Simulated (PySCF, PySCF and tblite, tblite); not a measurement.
# C₄H₁₂BNO: a path driven as rotation about a bond, and NMR exchange, part 2 of 2

PySCF and tblite. Atoms count from 0.

### 9 Single-point energy: PBE0/pcSseg-1 in chloroform

Job settings and geometry (Å):

```
{"job": {"kind": "sp", "xc": "PBE0", "basis": "pcSseg-1", "solvent": "chloroform", "pop": false}, "charge": 0, "multiplicity": 1}
C      2.135223    -0.962575     0.948019
O      0.787922    -0.619954     0.734888
B      0.341296     0.138165    -0.268967
C      1.310250     0.766358    -1.382210
N     -1.124035     0.350996    -0.269410
C     -1.566888     1.703074    -0.007410
C     -1.851263    -0.258025    -1.361709
H      2.746610    -0.069047     1.100030
H      2.181761    -1.587708     1.840676
H      2.537085    -1.517864     0.096288
H      0.776195     1.355993    -2.121739
H      2.060601     1.410737    -0.925936
H      1.851647    -0.015937    -1.912640
H     -2.635776     1.693250     0.218391
H     -1.031448     2.092517     0.856075
H     -1.401960     2.385108    -0.858337
H     -1.521751    -1.288418    -1.478679
H     -2.918436    -0.255929    -1.127741
H     -1.709187     0.266002    -2.321738
```

Log:

```text
coarse grid: 15024 points
cycle   1  E = -313.9764683896  dE =  6.392e-01  |g| = 6.518e-01  |ddm| = 3.590e+00
cycle   2  E = -313.9119949267  dE =  6.447e-02  |g| = 8.937e-01  |ddm| = 1.241e+00
cycle   3  E = -314.0634712920  dE = -1.515e-01  |g| = 1.123e-01  |ddm| = 7.399e-01
cycle   4  E = -314.0657377372  dE = -2.266e-03  |g| = 3.547e-02  |ddm| = 9.388e-02
cycle   5  E = -314.0660051293  dE = -2.674e-04  |g| = 8.336e-03  |ddm| = 3.166e-02
cycle   6  E = -314.0660163711  dE = -1.124e-05  |g| = 3.599e-03  |ddm| = 9.105e-03
cycle   7  E = -314.0660189384  dE = -2.567e-06  |g| = 2.851e-04  |ddm| = 2.883e-03
final grid: 142704 points
cycle   8  E = -314.1146943689  dE = -4.194e-05  |g| = 1.194e-02  |ddm| = 2.626e-02
cycle   9  E = -314.1146701772  dE =  2.419e-05  |g| = 1.665e-02  |ddm| = 1.924e-02
cycle  10  E = -314.1147243536  dE = -5.418e-05  |g| = 1.943e-03  |ddm| = 1.106e-02
cycle  11  E = -314.1147251068  dE = -7.532e-07  |g| = 1.425e-04  |ddm| = 1.368e-03
cycle  12  E = -314.1147251107  dE = -3.852e-09  |g| = 5.026e-05  |ddm| = 1.681e-04
cycle  13  E = -314.1147251113  dE = -5.642e-10  |g| = 1.474e-05  |ddm| = 5.906e-05
converged SCF energy = -314.1147251113
```

Run time: 14 s. Hardware: 1 thread of Intel Xeon Platinum 8488C, shared host; peak memory 0.69 GiB.

In short: HOMO -5.73 eV, LUMO 0.62 eV; dipole 2.14 D.

### 10 Kinetics and line shapes

Job settings and geometry (Å):

```
{"job": {"smiles": "COB(C)N(C)C", "charge": 0, "mult": 1, "motion": "rotation", "what": "aminoborane", "atoms": [2, 4], "drives": [{"terms": [["t", [1, 2, 4, 5], 0.25], ["t", [1, 2, 4, 6], 0.25], ["t", [3, 2, 4, 5], 0.25], ["t", [3, 2, 4, 6], 0.25]], "by": 180, "n": 12}], "flip": [2, 4], "study": "path", "level": {"kind": "nmr", "xc": "PBE0", "basis": "pcSseg-1", "solvent": "chloroform"}, "fields": [80, 100, 300], "first": 3, "seed": 982, "kind": "path"}, "charge": 0, "multiplicity": 1}
C      2.467751    -0.003156     1.151019
O      1.071152     0.065661     1.080507
B      0.355649    -0.030925    -0.087443
C      1.022849    -0.237535    -1.529380
N     -1.038579     0.065349     0.057166
C     -1.997577    -0.007071    -1.018146
C     -1.676641     0.253317     1.340859
H      2.938607     0.799507     0.574185
H      2.747604     0.106688     2.200885
H      2.841096    -0.964972     0.784576
H      0.774826     0.582321    -2.200534
H      2.107090    -0.295693    -1.483619
H      0.673001    -1.154250    -1.999947
H     -2.590107     0.913607    -1.065125
H     -1.492935    -0.145453    -1.968388
H     -2.687528    -0.843990    -0.861226
H     -0.912993     0.301128     2.110275
H     -2.256660     1.182361     1.349263
H     -2.356409    -0.577645     1.557610
```

Log:

```text
stationary points (kcal/mol above the start)
  n  kind          group   xTB      DFT    lowest mode
  0  minimum      Cs       0.00     0.00      72.9
  1  saddle       Cs      16.25    19.63    -107.1
  2  saddle       Cs      17.25    19.29    -102.3
  3  minimum      Cs       0.00     0.00      74.0

GFN2-xTB energies: T/K, barrier G, reaction G (kcal/mol), k forward, k back (1/s)
 150.00    15.14     0.01   5.62e-10   5.76e-10
 200.00    15.18     0.01   0.000233   0.000238
 250.00    15.24     0.01      0.562      0.572
 298.15    15.32     0.01       87.3       88.7
 350.00    15.41     0.01   4.28e+03   4.34e+03
 400.00    15.52     0.01   7.06e+04   7.15e+04
 500.00    15.77     0.01   3.63e+06   3.66e+06

PBE0/pcSseg-1 + D3(BJ), IEF-PCM chloroform energies: T/K, barrier G, reaction G (kcal/mol), k forward, k back (1/s)
 150.00    18.18     0.00    2.7e-14   2.75e-14
 200.00    18.22     0.01   1.46e-07   1.48e-07
 250.00    18.29     0.01    0.00163    0.00165
 298.15    18.36     0.01      0.675      0.683
 350.00    18.46     0.01         70       70.7
 400.00    18.57     0.01   1.97e+03   1.99e+03
 500.00    18.82     0.01   2.12e+05   2.14e+05
```

Barriers by level (kcal/mol; entropies in cal/(mol K)). Zero-point and thermal terms come from xTB in every row. ΔG‡ leaves symmetry out; the rate counts equivalent paths (a factor of 2) and all 2 saddles; effective ΔG‡, where given, is the barrier that would give that rate by Eyring's equation alone:

```
                                     level    ΔE‡  with zero-point    ΔH‡   ΔS‡  ΔG‡ (298 K)  ΔE of reaction  k at 298 K (1/s)  effective ΔG‡
                                  GFN2-xTB  16.25            15.17  14.91  -1.4        15.32            0.00                87          14.80
PBE0/pcSseg-1 + D3(BJ), IEF-PCM chloroform  19.29            18.17  17.89  -1.6        18.36            0.00              0.68          17.69
```

Sites that the driver pairs across this motion, and where their lines would merge (no couplings; faster rotations, inversion at nitrogen or exchange between molecules can average them sooner):

```
 nucleus                      sites: shielding (ppm)  proton frequency (MHz)  spread (Hz)  coalescence (K)  lines at 298 K
$^{13}$C                        C5: 146.7; C6: 150.2                      80           70              361               2
$^{13}$C                        C5: 146.7; C6: 150.2                     100           88              364               2
$^{13}$C                        C5: 146.7; C6: 150.2                     300          262              380               2
 $^{1}$H  H13, H14, H15: 28.97; H16, H17, H18: 28.88                      80            7              330               2
 $^{1}$H  H13, H14, H15: 28.97; H16, H17, H18: 28.88                     100            8              333               2
 $^{1}$H  H13, H14, H15: 28.97; H16, H17, H18: 28.88                     300           25              347               2
```

### 11 Outcome

The summary covers parts 1 to 2.

```
                                            quantity                               value
barrier (PBE0/pcSseg-1 + D3(BJ), IEF-PCM chloroform)  ΔE‡ 19.3, ΔG‡(298 K) 18.4 kcal/mol
                                  barrier (GFN2-xTB)                   ΔE‡ 16.2 kcal/mol
                                       rate at 298 K                            0.68 s⁻¹
                                     end of the path   the start, renumbered or mirrored
                          coalescence of $^{13}$C C5                    380 K at 300 MHz
```

In words: DFT puts the top 19.3 kcal/mol above the start (xTB: 16.2); the rate from the DFT barrier is 0.68 s⁻¹ at 298 K. An error of 1.4 kcal/mol changes that rate tenfold. The $^{13}$C lines of C5 and its partners, 262 Hz apart at 300 MHz, merge at 380 K, so by this path alone the exchange at 298 K is slow for them; other paths were not followed.
